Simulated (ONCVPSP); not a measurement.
**W: generating and testing an ONCV potential**

Do these settings give a usable potential? It is generated, then checked for transferability, scattering, ghosts and hardness.

Program: ONCVPSP 4.0.1.1 (patched build). Reference atom: PBE, scalar-relativistic, spherical and spin-unpolarised. All values are calculated.

## (1) The atom and the settings

Typed settings, in words:

- element: tungsten (W, Z = 74)
- type: optimised norm-conserving Vanderbilt (ONCV)
- frozen core: [Kr] 4d10 4f14 5s2
- valence charge: 12
- reference configuration: 5p6 5d4 6s1 (charge +1)
- partial waves: 6s: rc 2.70 bohr, ncon 4, nbas 7, qcut 1.9 1/bohr, 1 projector; 5p: rc 1.85 bohr, ncon 3, nbas 7, qcut 7.5 1/bohr, local; 5d: rc 2.35 bohr, ncon 4, nbas 8, qcut 6.2 1/bohr, 3 projectors, debl 3.9 Ha
- local potential: the p channel
- core correction: not asked for

The outer shells as boxes (Hund's rule for the drawing; the calculation is spin-unpolarised):

```
[Kr] core
4d [↑↓][↑↓][↑↓][↑↓][↑↓]
4f [↑↓][↑↓][↑↓][↑↓][↑↓][↑↓][↑↓]
5s [↑↓]
5p [↑↓][↑↓][↑↓]
5d [↑ ][↑ ][↑ ][↑ ][  ]
6s [↑ ]
```

## (2) The generation run

Input file W.dat:

```
# ATOM AND REFERENCE CONFIGURATION
# atsym  z   nc   nv     iexc    psfile
  W 74.00   11    3        4      upf
#
#   n    l    f
    1    0    2.00
    2    0    2.00
    2    1    6.00
    3    0    2.00
    3    1    6.00
    3    2   10.00
    4    0    2.00
    4    1    6.00
    4    2   10.00
    4    3   14.00
    5    0    2.00
    5    1    6.00
    5    2    4.00
    6    0    1.00
#
# PSEUDOPOTENTIAL AND OPTIMIZATION
# lmax
    2
#
#   l,   rc,      ep,       ncon, nbas, qcut
    0    2.70    0.00    4    7    1.90
    1    1.85    0.00    3    7    7.50
    2    2.35    0.00    4    8    6.20
#
# LOCAL POTENTIAL
# lloc, lpopt,  rc(5),   dvloc0
    1    5    1.85    0.00
#
# VANDERBILT-KLEINMAN-BYLANDER PROJECTORs
# l, nproj, debl
    0    1    1.10
    1    0    0.30
    2    3    3.90
#
# MODEL CORE CHARGE
# icmod, fcfact, rcfact
    0    0.00    0.00
#
# LOG DERIVATIVE ANALYSIS
# epsh1, epsh2, depsh
   -3.00    5.00    0.02
#
# OUTPUT GRID
# rlmax, drl
    6.00    0.01
#
# TEST CONFIGURATIONS
# ncnf
    4
# nvcnf
#   n    l    f
    3
    5    1    6.00
    5    2    4.00
    6    0    2.00
#
    3
    5    1    6.00
    5    2    4.00
    6    0    0.00
#
    3
    5    1    6.00
    5    2    3.00
    6    0    0.00
#
    3
    5    1    6.00
    5    2    5.00
    6    0    1.00
#
```

Launch:

```console
$ oncvpsp.x < W.dat > W.out
```

The output, W.out (without the consistency checks and plot data):

```text
ONCVPSP  (Optimized Norm-Conservinng Vanderbilt PSeudopotential)
scalar-relativistic version 4.0.1.1, modified

#   n    l    f        energy (Ha)
    1    0    2.00    -2.5542934E+03
    2    0    2.00    -4.4108744E+02
    2    1    6.00    -3.8574369E+02
    3    0    2.00    -1.0179738E+02
    3    1    6.00    -8.5410919E+01
    3    2   10.00    -6.6577393E+01
    4    0    2.00    -2.1219298E+01
    4    1    6.00    -1.5845317E+01
    4    2   10.00    -9.0372292E+00
    4    3   14.00    -1.4953418E+00
    5    0    2.00    -3.1811419E+00
    5    1    6.00    -1.8637953E+00
    5    2    4.00    -4.3098130E-01
    6    0    1.00    -4.4766545E-01

Reference configufation results
  iterations    29
  all-electron total energy (Ha)   -1.61421869D+04

Begin loop to  construct optimized pseudo wave functions
and semi-local pseudopoentials for all angular momenta

Calculating optimized projector #   1

 for l=   0

    Fraction of norm inside rc  0.441467
    Optimizing pswf for qcut=   1.90 a_B^-1,  ecut=   1.80 Ha
    Residual kinetic energy error=  1.63D-02 Ha

    Energy error per electron        Cutoff
         Ha          eV             Ha
         0.01000     0.27211        2.24
         0.00100     0.02721       12.16
         0.00010     0.00272       15.90
         0.00001     0.00027       19.24

Calculating optimized projector #   1

 for l=   1

    Fraction of norm inside rc  0.906826
    Optimizing pswf for qcut=   7.49 a_B^-1,  ecut=  28.07 Ha
    Residual kinetic energy error=  3.67D-07 Ha

    Energy error per electron        Cutoff
         Ha          eV             Ha
         0.01000     0.27211        8.60
         0.00100     0.02721       11.14
         0.00010     0.00272       18.96
         0.00001     0.00027       23.10

   Wellstate for l =  2  n =  8
     eigenvalue =   3.4690
     asymptotic potential =   3.9690
     half-point radius =  3.9433

   Wellstate for l =  2  n = 10
     eigenvalue =   7.3690
     asymptotic potential =   7.8690
     half-point radius =  4.0832

Calculating optimized projector #   1

 for l=   2

    Fraction of norm inside rc  0.731722
    Optimizing pswf for qcut=   6.20 a_B^-1,  ecut=  19.22 Ha
    Residual kinetic energy error=  1.21D-06 Ha

    Energy error per electron        Cutoff
         Ha          eV             Ha
         0.01000     0.27211       10.20
         0.00100     0.02721       13.17
         0.00010     0.00272       15.58
         0.00001     0.00027       17.47

Calculating optimized projector #   2

 for l=   2

    Fraction of norm inside rc  0.159000
    Optimizing pswf for qcut=   6.20 a_B^-1,  ecut=  19.22 Ha
    Residual kinetic energy error=  2.80D-05 Ha

    Energy error per electron        Cutoff
         Ha          eV             Ha
         0.01000     0.27211       12.84
         0.00100     0.02721       15.96
         0.00010     0.00272       18.36
         0.00001     0.00027       21.95

Calculating optimized projector #   3

 for l=   2

    Fraction of norm inside rc  0.097429
    Optimizing pswf for qcut=   6.20 a_B^-1,  ecut=  19.22 Ha
    Residual kinetic energy error=  1.18D-03 Ha

    Energy error per electron        Cutoff
         Ha          eV             Ha
         0.01000     0.27211       14.86
         0.00100     0.02721       19.52
         0.00010     0.00272       31.03
         0.00001     0.00027       64.20

Construct Vanderbilt / Kleinmman-Bylander projectors

B matrix Hermiticity error, ll=   2
   1   2    2.4109E-04
   1   3    4.1650E-04
   2   3   -2.4076E-04

  Orthonormal projector coefficients -2.2129E+00  9.5997E-01  8.0070E-02

Pseudoatom total energy  -45.481578

Diagnostic tests using Vanderbilt-Kleinman-Bylander pseudopotentials
  1 or more projectors used as specified by nproj input data

   l    rcore       rmatch      e in        delta e   norm test  slope test

   0   2.7138304   2.7962281  -0.4476654  -0.0000008   0.9999999   1.0000109

   1   1.8505973   1.9067855  -1.8637953  -0.0000003   0.9999990   1.0000038

   2   2.3508838   2.4222617  -0.4309813   0.0000005   1.0000391   1.0000488
   2   2.3508838   2.4222617   3.4690187   0.0000068   1.0002630   1.0002630
   2   2.3508838   2.4222617   7.3690187   0.0001725   1.0000512   1.0000512

 Testing for bound ghosts
   n   l    E NL Schr. Eq   E Basis Diag.   E Cutoff

       0                       -1.570319     17.01  WARNING - GHOST(-)
   1   0       -0.447666       -0.447161     17.01

   3   2       -0.430981       -0.430654     80.23

 Testing for highly-localized positive-energy ghosts
       l    <radius>/rc     E Basis Diag.   E Cutoff

Test configuration 0

   n   l     f        eae           eps        diff
   1   0  2.0000-2554.29339267
   2   0  2.0000 -441.08744223
   2   1  6.0000 -385.74369191
   3   0  2.0000 -101.79738334
   3   1  6.0000  -85.41091876
   3   2 10.0000  -66.57739252
   4   0  2.0000  -21.21929772
   4   1  6.0000  -15.84531711
   4   2 10.0000   -9.03722917
   4   3 14.0000   -1.49534176
   5   0  2.0000   -3.18114191
   5   1  6.0000   -1.86379527   -1.86379554   -2.77D-07
   5   2  4.0000   -0.43098130   -0.43098085    4.51D-07
   6   0  1.0000   -0.44766545   -0.44766624   -7.96D-07

    Total energies and differences
      AE_ref= -1.61421869D+04  AE_tst= -1.61421869D+04  dif=  0.00D+00
      PS_ref= -4.54815776D+01  PS_tst= -4.54815776D+01  dif=  7.11D-14
      PSP excitation error= -7.11D-14

Test configuration 1

   n   l     f        eae           eps        diff
   1   0  2.0000-2554.01648257
   2   0  2.0000 -440.81249975
   2   1  6.0000 -385.46869021
   3   0  2.0000 -101.52222840
   3   1  6.0000  -85.13576036
   3   2 10.0000  -66.30236720
   4   0  2.0000  -20.94403960
   4   1  6.0000  -15.57010256
   4   2 10.0000   -8.76214472
   4   3 14.0000   -1.22032709
   5   0  2.0000   -2.90589091
   5   1  6.0000   -1.58764932   -1.58929980   -1.65D-03
   5   2  4.0000   -0.16464925   -0.16493679   -2.88D-04
   6   0  2.0000   -0.20995059   -0.20988513    6.55D-05

    Total energies and differences
      AE_ref= -1.61421869D+04  AE_tst= -1.61425134D+04  dif= -3.26D-01
      PS_ref= -4.54815776D+01  PS_tst= -4.58081358D+01  dif= -3.27D-01
      PSP excitation error=  9.62D-05

Test configuration 2

   n   l     f        eae           eps        diff
   1   0  2.0000-2554.61257383
   2   0  2.0000 -441.40399517
   2   1  6.0000 -386.06033646
   3   0  2.0000 -102.11383988
   3   1  6.0000  -85.72738216
   3   2 10.0000  -66.89373317
   4   0  2.0000  -21.53583630
   4   1  6.0000  -16.16181158
   4   2 10.0000   -9.35356450
   4   3 14.0000   -1.81143461
   5   0  2.0000   -3.49679521
   5   1  6.0000   -2.17922323   -2.17677592    2.45D-03
   5   2  4.0000   -0.73062511   -0.72989236    7.33D-04

    Total energies and differences
      AE_ref= -1.61421869D+04  AE_tst= -1.61416107D+04  dif=  5.76D-01
      PS_ref= -4.54815776D+01  PS_tst= -4.49052399D+01  dif=  5.76D-01
      PSP excitation error= -1.13D-04

Test configuration 3

   n   l     f        eae           eps        diff
   1   0  2.0000-2555.09139038
   2   0  2.0000 -441.88462466
   2   1  6.0000 -386.54100199
   3   0  2.0000 -102.59157382
   3   1  6.0000  -86.20512918
   3   2 10.0000  -67.37199265
   4   0  2.0000  -22.01305344
   4   1  6.0000  -16.63916079
   4   2 10.0000   -9.83111873
   4   3 14.0000   -2.28795387
   5   0  2.0000   -3.96754052
   5   1  6.0000   -2.63955155   -2.63817896    1.37D-03
   5   2  3.0000   -1.14320517   -1.14169179    1.51D-03

    Total energies and differences
      AE_ref= -1.61421869D+04  AE_tst= -1.61406779D+04  dif=  1.51D+00
      PS_ref= -4.54815776D+01  PS_tst= -4.39734215D+01  dif=  1.51D+00
      PSP excitation error=  8.47D-04

Test configuration 4

   n   l     f        eae           eps        diff
   1   0  2.0000-2553.94714096
   2   0  2.0000 -440.73968271
   2   1  6.0000 -385.39597496
   3   0  2.0000 -101.45025768
   3   1  6.0000  -85.06379327
   3   2 10.0000  -66.23009412
   4   0  2.0000  -20.87210544
   4   1  6.0000  -15.49803889
   4   2 10.0000   -8.68978836
   4   3 14.0000   -1.14802370
   5   0  2.0000   -2.83482258
   5   1  6.0000   -1.52168532   -1.52053580    1.15D-03
   5   2  5.0000   -0.12191892   -0.12190092    1.80D-05
   6   0  1.0000   -0.18909384   -0.18932764   -2.34D-04

    Total energies and differences
      AE_ref= -1.61421869D+04  AE_tst= -1.61424568D+04  dif= -2.70D-01
      PS_ref= -4.54815776D+01  PS_tst= -4.57514358D+01  dif= -2.70D-01
      PSP excitation error= -5.45D-05
```

It took 5.6 s on 1 thread of Neoverse-N1, shared host.

Partial waves on a coarse radial grid (AE all-electron, PS pseudo):

```
r (bohr)    6s AE   6s PS
   0.135  -0.1333  0.0142
   0.270   0.1127  0.0316
   0.405   0.1752  0.0543
   0.540  -0.0412  0.0820
   0.675  -0.2419  0.1131
   0.810  -0.3240  0.1454
   0.945  -0.2969  0.1773
   1.080  -0.1987  0.2095
   1.215  -0.0656  0.2440
   1.350   0.0767  0.2842
   1.485   0.2123  0.3324
   1.620   0.3323  0.3887
   1.755   0.4333  0.4505
   1.890   0.5142  0.5128
   2.025   0.5761  0.5694
   2.160   0.6205  0.6152
   2.295   0.6497  0.6472
   2.430   0.6657  0.6651
   2.565   0.6707  0.6707
   2.700   0.6665  0.6665
   2.835   0.6549  0.6549
   2.970   0.6374  0.6374
   3.105   0.6153  0.6153
   3.240   0.5899  0.5899
   3.375   0.5621  0.5621
   3.510   0.5328  0.5328
```

## (3) Transferability, from the output's test configurations

The tests as a table, with energies relative to 5p6 5d4 6s1.

| valence configuration | charge | ΔE all-electron (eV) | error AE − PS (meV) |
| --- | --- | --- | --- |
| 5p6 5d4 6s2 | 0 | -8.883 | +2.6 |
| 5p6 5d4 6s0 | +2 | 15.680 | -3.1 |
| 5p6 5d3 6s0 | +3 | 41.062 | +23 |
| 5p6 5d5 6s1 | 0 | -7.345 | -1.5 |

## (4) Scattering by logarithmic derivatives

Taken from the files of the generation run. The phase is arctan(r·R′/R) of the radial function R, unwrapped, with energies in Ha. A pole is an energy at which the radial function vanishes at the test radius. The pseudo phase is shifted by a multiple of π to meet the all-electron one at the reference energy. Levels narrower than the energy grid can be missing from the poles. The last column is the largest difference on the grid between −0.5 and +0.5 Ha.

| channel | radius (bohr) | reference (Ha) | poles AE | poles PS | window around the reference with phases within 0.05 rad (Ha) | largest difference near zero (rad) |
| --- | --- | --- | --- | --- | --- | --- |
| s | 2.75 | -0.45 | 0.58, 4.87 | -1.56, 0.54, 3.01 | -1.4 to 1.1 | 0.006 |
| p | 1.87 | -1.86 | -1.36 | -1.38, 4.34 | below -0.3 | 0.159 |
| d | 2.38 | -0.43 | 0.03, 4.14 | 0.03, 4.14 | the whole range | 0.000 |

Phases (rad) along the scan:

```
E (Ha)    p AE    p PS    s AE    s PS
 -2.98   0.985   0.966   1.376   4.501
 -2.54   0.451   0.410   1.337   4.469
 -2.10  -0.953  -0.959   1.289   4.417
 -1.66  -1.446  -1.448   1.205   4.267
 -1.22  -1.614  -1.623   1.008   1.025
 -0.78  -1.715  -1.736   0.202   0.206
 -0.34  -1.804  -1.849  -1.106  -1.106
  0.10  -1.909  -2.010  -1.432  -1.434
  0.54  -2.066  -2.331  -1.561  -1.571
  0.98  -2.365  -3.111  -1.652  -1.689
  1.42  -3.004  -3.955  -1.759  -1.954
  1.86  -3.778  -4.306  -1.989  -4.045
  2.30  -4.181  -4.463  -3.160  -4.557
  2.74  -4.371  -4.552  -4.302  -4.670
  3.18  -4.476  -4.611  -4.518  -4.737
  3.62  -4.543  -4.655  -4.603  -4.804
  4.06  -4.590  -4.692  -4.652  -4.911
  4.50  -4.627  -4.724  -4.687  -5.265
  4.94  -4.656  -4.756  -4.717  -7.136
```

## (5) Convergence and ghost test

From the same output: the cutoffs (Ha) at which the residual kinetic energy of the hardest occupied pseudo-wave falls to 1 and 0.1 mHa per electron are 13 Ha and 19 Ha.

The program's own ghost test: GHOST(-) flagged for s at -42.7 eV; no localised positive-energy state flagged.

Cutoff (Ha) at which the first wave of each channel reaches a given error (Ha per electron):

```
  error     s     p     d
1.0e-02   2.2   8.6  10.2
3.2e-03   5.6   9.8  11.7
1.0e-03  12.2  11.1  13.2
3.2e-04  14.3  14.2  14.5
1.0e-04  15.9  19.0  15.6
3.2e-05  17.1  21.4  16.5
1.0e-05  19.2  23.1  17.5
```

## (6) Results

```
                                                quantity                     value
  cutoffs for 1 and 0.1 mHa per electron, occupied waves           13 Ha and 19 Ha
                                            bound ghosts            s at -42.73 eV
                                          GHOST(+) flags        none at low energy
                            largest test error (AE − PS)  +23 meV, for 5p6 5d3 6s0
largest phase difference near zero energy, channels read                 0.159 rad
```

**Reading.** It has a bound ghost (s), a state that the atom doesn't have, and that rules the file out. By total energies transferability is good: the largest error is 23 meV on 41.1 eV, for 5p6 5d3 6s0. Atomic tests can pass in spite of a ghost, since they solve only for the levels asked. It counts as soft on the atom at that tolerance, with 13 Ha needed at the looser tolerance. Near zero energy the largest phase difference among the channels read is 0.16 rad, in the p channel. The pseudo curves have a pole with no partner nearby in the atom's: s at -1.56 Ha. 
